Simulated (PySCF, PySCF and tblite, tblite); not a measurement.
# C6H9N3: a path driven as rotation about a bond, and NMR exchange, part 2 of 2

PySCF and tblite. Atoms count from 0. The steps go on from the part before.

### Step 8. Shieldings, saddle of leg 1: B3LYP/pcSseg-1

Job settings and geometry (Å):

```
{"job": {"kind": "nmr", "xc": "B3LYP", "basis": "pcSseg-1", "pop": false}, "charge": 0, "multiplicity": 1}
C     -1.987955    -1.443286     0.490841
N     -1.472492    -0.118800     0.186459
C     -2.311134     0.567985    -0.781840
C     -0.143072    -0.204142    -0.285950
C      0.875414     0.368767     0.361111
N      2.141126     0.255572    -0.139186
C      3.122752     0.795763     0.463707
C      4.435910     0.687955    -0.040023
N      5.520815     0.629617    -0.407666
H     -2.037139    -2.095239    -0.394445
H     -2.989000    -1.339170     0.906607
H     -1.345044    -1.910434     1.235083
H     -3.311786     0.669350    -0.364460
H     -1.902957     1.561235    -0.961558
H     -2.379116     0.033714    -1.741588
H      0.048621    -0.756580    -1.208084
H      0.702828     0.924891     1.283961
H      3.032227     1.372803     1.397031
```

Output:

```text
coarse grid: 15288 points
cycle   1  E = -398.0543090324  dE =  1.266e+00  |g| = 5.340e-01  |ddm| = 3.923e+00
cycle   2  E = -397.8505568079  dE =  2.038e-01  |g| = 1.096e+00  |ddm| = 1.521e+00
cycle   3  E = -398.1189061857  dE = -2.683e-01  |g| = 1.802e-01  |ddm| = 1.006e+00
cycle   4  E = -398.1255153375  dE = -6.609e-03  |g| = 6.708e-02  |ddm| = 1.838e-01
cycle   5  E = -398.1263274203  dE = -8.121e-04  |g| = 3.114e-02  |ddm| = 6.824e-02
cycle   6  E = -398.1265366193  dE = -2.092e-04  |g| = 8.498e-03  |ddm| = 2.827e-02
cycle   7  E = -398.1265525137  dE = -1.589e-05  |g| = 2.286e-03  |ddm| = 8.851e-03
cycle   8  E = -398.1265536072  dE = -1.093e-06  |g| = 7.513e-04  |ddm| = 2.231e-03
final grid: 148576 points
cycle   9  E = -398.1957040009  dE = -3.847e-05  |g| = 6.732e-03  |ddm| = 3.454e-02
cycle  10  E = -398.1956954387  dE =  8.562e-06  |g| = 8.714e-03  |ddm| = 1.395e-02
cycle  11  E = -398.1957142894  dE = -1.885e-05  |g| = 2.349e-03  |ddm| = 9.283e-03
cycle  12  E = -398.1957157401  dE = -1.451e-06  |g| = 2.913e-04  |ddm| = 2.125e-03
cycle  13  E = -398.1957157564  dE = -1.631e-08  |g| = 1.139e-04  |ddm| = 3.322e-04
cycle  14  E = -398.1957157588  dE = -2.329e-09  |g| = 5.930e-05  |ddm| = 1.399e-04
cycle  15  E = -398.1957157595  dE = -7.718e-10  |g| = 1.254e-05  |ddm| = 5.039e-05
converged SCF energy = -398.1957157595

GIAO shielding tensors (ppm)
atom      isotropic    diamagn.    paramagn.     s11        s22        s33       span
  0 C      133.321     245.831    -112.510    106.866    114.023    179.076     72.210
  1 N      200.073     322.723    -122.650    158.516    219.451    222.253     63.737
  2 C      133.325     245.829    -112.504    106.865    114.030    179.081     72.217
  3 C        9.472     257.365    -247.893    -84.150     15.762     96.805    180.956
  4 C       33.316     253.226    -219.910    -58.628     60.639     97.937    156.565
  5 N     -171.522     329.757    -501.279   -588.529   -186.101    260.063    848.593
  6 C       48.604     250.055    -201.451    -48.122     77.613    116.322    164.444
  7 C       61.414     257.209    -195.795    -52.403    -50.634    287.279    339.682
  8 N      -59.932     340.349    -400.282   -211.779   -200.149    232.131    443.911
  9 H       29.791      29.857      -0.067     27.027     27.504     34.841      7.814
 10 H       29.148      29.268      -0.120     25.442     26.806     35.196      9.754
 11 H       29.367      30.608      -1.241     25.205     27.390     35.507     10.302
 12 H       29.148      29.268      -0.120     25.442     26.807     35.196      9.754
 13 H       29.368      30.608      -1.241     25.205     27.390     35.508     10.303
 14 H       29.791      29.858      -0.067     27.027     27.505     34.841      7.814
 15 H       25.085      34.545      -9.461     21.367     24.875     29.013      7.647
 16 H       24.527      34.051      -9.524     21.170     23.800     28.611      7.441
 17 H       24.711      28.202      -3.490     22.546     24.482     27.107      4.561
```

Wall time 1.8 min (1 thread of Intel Xeon at 2.50GHz, shared host); peak memory 0.89 GiB.

In short: HOMO -6.76 eV, LUMO -2.66 eV; dipole 5.25 D.

The fields below are evaluated on a grid from the run's orbitals.

Frontier orbitals at B3LYP/pcSseg-1, with the share of their density that lies nearest to each atom:

```tsv
orbital	energy (eV)	lies on
HOMO	-6.76	N1 64 %; H9, H14 about 8 % each
LUMO	-2.66	C6 23 %; N5 22 %; C3 18 %
```

ELF in a plane through or near 9 of the atoms.

Ten even steps from '0' (0.00) to '9' (1.00):
```
0000000000000000000000000000
0000000000000000000000000000
0000000000000000000000000000
0000000000000003840000000000
0000000000000009980000000000
0000000000000009993430000000
0000000011003206987991000000
0001232255226610519992000000
0002354567457843758980000000
0003466717662857262210000000
0003466717661847362200000000
0002354567457843768980000000
0000232255226610519992000000
0000000011003206987981000000
0000000000000009993430000000
0000000000000009980000000000
0000000000000003840000000000
0000000000000000000000000000
0000000000000000000000000000
0000000000000000000000000000
```
The map spans 16.2 Å across and 9.3 Å up, centred on the molecule. Atoms in the plane (x, y in Å): C0 (2.2, -1.2), N1 (1.4, 0.0), C2 (2.2, 1.2), C4 (-1.0, 0.0), C6 (-3.2, 0.0), H10 (3.1, -1.2), H11 (1.6, -2.1), H12 (3.1, 1.2), H13 (1.6, 2.1).

On the surface of density 0.002 e/bohr³ the electrostatic potential runs from -1.68 V near N8 to 1.31 V near H17.

### Step 9. Single-point energy: B3LYP/pcSseg-1

Job settings and geometry (Å):

```
{"job": {"kind": "sp", "xc": "B3LYP", "basis": "pcSseg-1", "pop": false}, "charge": 0, "multiplicity": 1}
C     -1.977569     1.261115     0.220876
N     -1.447578    -0.091014     0.224006
C     -1.653068    -0.757118     1.498067
C     -0.097845    -0.147947    -0.208890
C      0.951065     0.410540     0.407140
N      2.196279     0.268109    -0.134291
C      3.209601     0.788764     0.431033
C      4.502493     0.650256    -0.116306
N      5.573311     0.567840    -0.518585
H     -1.537084     1.906466     0.994901
H     -3.053195     1.207048     0.386326
H     -1.795519     1.709299    -0.754352
H     -2.725505    -0.831124     1.676062
H     -1.237370    -1.761692     1.442217
H     -1.193540    -0.230500     2.347267
H      0.068259    -0.701675    -1.126090
H      0.839942     0.979546     1.334518
H      3.165559     1.372293     1.364342
```

Output:

```text
coarse grid: 15288 points
cycle   1  E = -398.0456743244  dE =  1.268e+00  |g| = 5.386e-01  |ddm| = 3.919e+00
cycle   2  E = -397.8355448193  dE =  2.101e-01  |g| = 1.109e+00  |ddm| = 1.577e+00
cycle   3  E = -398.1117924553  dE = -2.762e-01  |g| = 1.808e-01  |ddm| = 1.035e+00
cycle   4  E = -398.1184416339  dE = -6.649e-03  |g| = 6.754e-02  |ddm| = 1.877e-01
cycle   5  E = -398.1192474776  dE = -8.058e-04  |g| = 3.182e-02  |ddm| = 6.909e-02
cycle   6  E = -398.1194675218  dE = -2.200e-04  |g| = 8.375e-03  |ddm| = 2.883e-02
cycle   7  E = -398.1194832585  dE = -1.574e-05  |g| = 2.263e-03  |ddm| = 9.790e-03
cycle   8  E = -398.1194843722  dE = -1.114e-06  |g| = 7.523e-04  |ddm| = 2.353e-03
final grid: 148576 points
cycle   9  E = -398.1887609818  dE = -3.827e-05  |g| = 6.832e-03  |ddm| = 2.891e-02
cycle  10  E = -398.1887527090  dE =  8.273e-06  |g| = 8.723e-03  |ddm| = 1.464e-02
cycle  11  E = -398.1887716606  dE = -1.895e-05  |g| = 2.287e-03  |ddm| = 9.656e-03
cycle  12  E = -398.1887730503  dE = -1.390e-06  |g| = 2.997e-04  |ddm| = 2.094e-03
cycle  13  E = -398.1887730680  dE = -1.774e-08  |g| = 1.090e-04  |ddm| = 3.739e-04
cycle  14  E = -398.1887730700  dE = -2.013e-09  |g| = 5.887e-05  |ddm| = 1.424e-04
cycle  15  E = -398.1887730707  dE = -7.431e-10  |g| = 1.307e-05  |ddm| = 4.987e-05
converged SCF energy = -398.1887730707
```

Run time: 44 s. Hardware: 1 thread of Intel Xeon at 2.50GHz, shared host; peak memory 0.67 GiB.

In short: HOMO -6.56 eV, LUMO -2.72 eV; dipole 5.36 D.

### Step 10. Barriers, rates and exchange

Job settings and geometry (Å):

```
{"job": {"smiles": "CN(C)/C=C/N=C/C#N", "charge": 0, "mult": 1, "motion": "rotation", "what": "enamine", "atoms": [3, 1], "drives": [{"terms": [["t", [4, 3, 1, 0], 0.25], ["t", [4, 3, 1, 2], 0.25], ["t", [15, 3, 1, 0], 0.25], ["t", [15, 3, 1, 2], 0.25]], "by": 180, "n": 12}], "flip": [3, 1], "study": "path", "level": {"kind": "nmr", "xc": "B3LYP", "basis": "pcSseg-1"}, "fields": [100, 500, 700], "first": 1, "seed": 17, "kind": "path"}, "charge": 0, "multiplicity": 1}
C     -2.207538    -1.689244     0.084081
N     -1.397699    -0.499767     0.093228
C     -2.059869     0.732890    -0.252553
C     -0.057491    -0.572385     0.174526
C      0.837273     0.437679     0.017585
N      2.142065     0.145810     0.191780
C      3.051251     1.038792     0.055460
C      4.407239     0.728218     0.233091
N      5.531205     0.527398     0.367862
H     -2.612103    -1.881966    -0.915274
H     -3.044152    -1.578910     0.778426
H     -1.613020    -2.547149     0.388744
H     -3.120168     0.647551    -0.021598
H     -1.643026     1.555086     0.328556
H     -1.950277     0.965490    -1.316996
H      0.346628    -1.545320     0.416096
H      0.537774     1.454053    -0.244762
H      2.843148     2.088091    -0.204127
```

Output:

```text
stationary points (kcal/mol above the start)
  n  kind          group   xTB      DFT    lowest mode
  0  minimum      C1       0.00     0.00      63.8
  1  saddle       Cs      14.40    13.32    -181.8
  2  saddle       Cs      16.34    17.20    -271.3
  3  minimum      C1      -0.00     0.00      62.8

GFN2-xTB energies: T/K, barrier G, reaction G (kcal/mol), k forward, k back (1/s)
 150.00    13.94    -0.01   1.55e-08   1.52e-08
 200.00    14.06    -0.01    0.00183     0.0018
 250.00    14.19    -0.01       2.09       2.06
 298.15    14.33    -0.01        203        201
 350.00    14.48    -0.01   7.03e+03   6.95e+03
 400.00    14.64    -0.01   9.15e+04   9.06e+04
 500.00    14.96    -0.01   3.46e+06   3.43e+06

B3LYP/pcSseg-1 + D3(BJ) energies: T/K, barrier G, reaction G (kcal/mol), k forward, k back (1/s)
 150.00    12.86    -0.01   5.73e-07   5.61e-07
 200.00    12.98    -0.01     0.0272     0.0267
 250.00    13.11    -0.01       17.9       17.6
 298.15    13.25    -0.01    1.2e+03   1.19e+03
 350.00    13.41    -0.01   3.11e+04   3.08e+04
 400.00    13.56    -0.01   3.27e+05   3.24e+05
 500.00    13.88    -0.01   9.08e+06   9.02e+06
```

Barriers by level (kcal/mol; entropies in cal/(mol K)). Zero-point and thermal terms come from xTB in every row. ΔG‡ leaves symmetry out; the rate counts one path and all 2 saddles; effective ΔG‡, where given, is the barrier that would give that rate by Eyring's equation alone:

```tsv
level	ΔE‡	with zero-point	ΔH‡	ΔS‡	ΔG‡ (298 K)	ΔE of reaction	k at 298 K (1/s)	effective ΔG‡
GFN2-xTB	14.40	13.71	13.16	-3.9	14.33	0.00	2e+02	14.30
B3LYP/pcSseg-1 + D3(BJ)	13.32	12.63	12.08	-3.9	13.25	0.00	1.2e+03	13.25
```

Sites that the driver pairs across this motion, and where their lines would merge (no couplings; faster rotations or exchange between molecules can average them sooner):

```tsv
nucleus	sites: shielding (ppm)	proton frequency (MHz)	spread (Hz)	coalescence (K)	lines at 298 K
13C	C0: 134.8; C2: 144.1	100	234	287	1
13C	C0: 134.8; C2: 144.1	500	1168	309	2
13C	C0: 134.8; C2: 144.1	700	1636	314	2
1H	H9, H10, H11: 28.71; H12, H13, H14: 28.96	100	25	261	1
1H	H9, H10, H11: 28.71; H12, H13, H14: 28.96	500	125	280	1
1H	H9, H10, H11: 28.71; H12, H13, H14: 28.96	700	175	284	1
```

### Step 11. Outcome

This closing draws on all 2 parts.

| quantity | value |
| --- | --- |
| barrier (B3LYP/pcSseg-1 + D3(BJ)) | ΔE‡ 13.3, ΔG‡(298 K) 13.2 kcal/mol |
| barrier (GFN2-xTB) | ΔE‡ 14.4 kcal/mol |
| rate at 298 K | 1.2e+03 s⁻¹ |
| end of the path | the start, renumbered or mirrored |
| coalescence of 13C C0 | 314 K at 700 MHz |

In words: The barrier is 13.3 kcal/mol at the DFT level (xTB: 14.4); with thermal terms and the count of paths the DFT value gives a rate of 1.2e+03 s⁻¹ at 298 K. An error of 1.4 kcal/mol changes that rate tenfold. The 13C lines of C0 and its partners, 1636 Hz apart at 700 MHz, merge at 314 K, so by this path alone the exchange at 298 K is intermediate, with broad lines, for them; other paths were not followed.
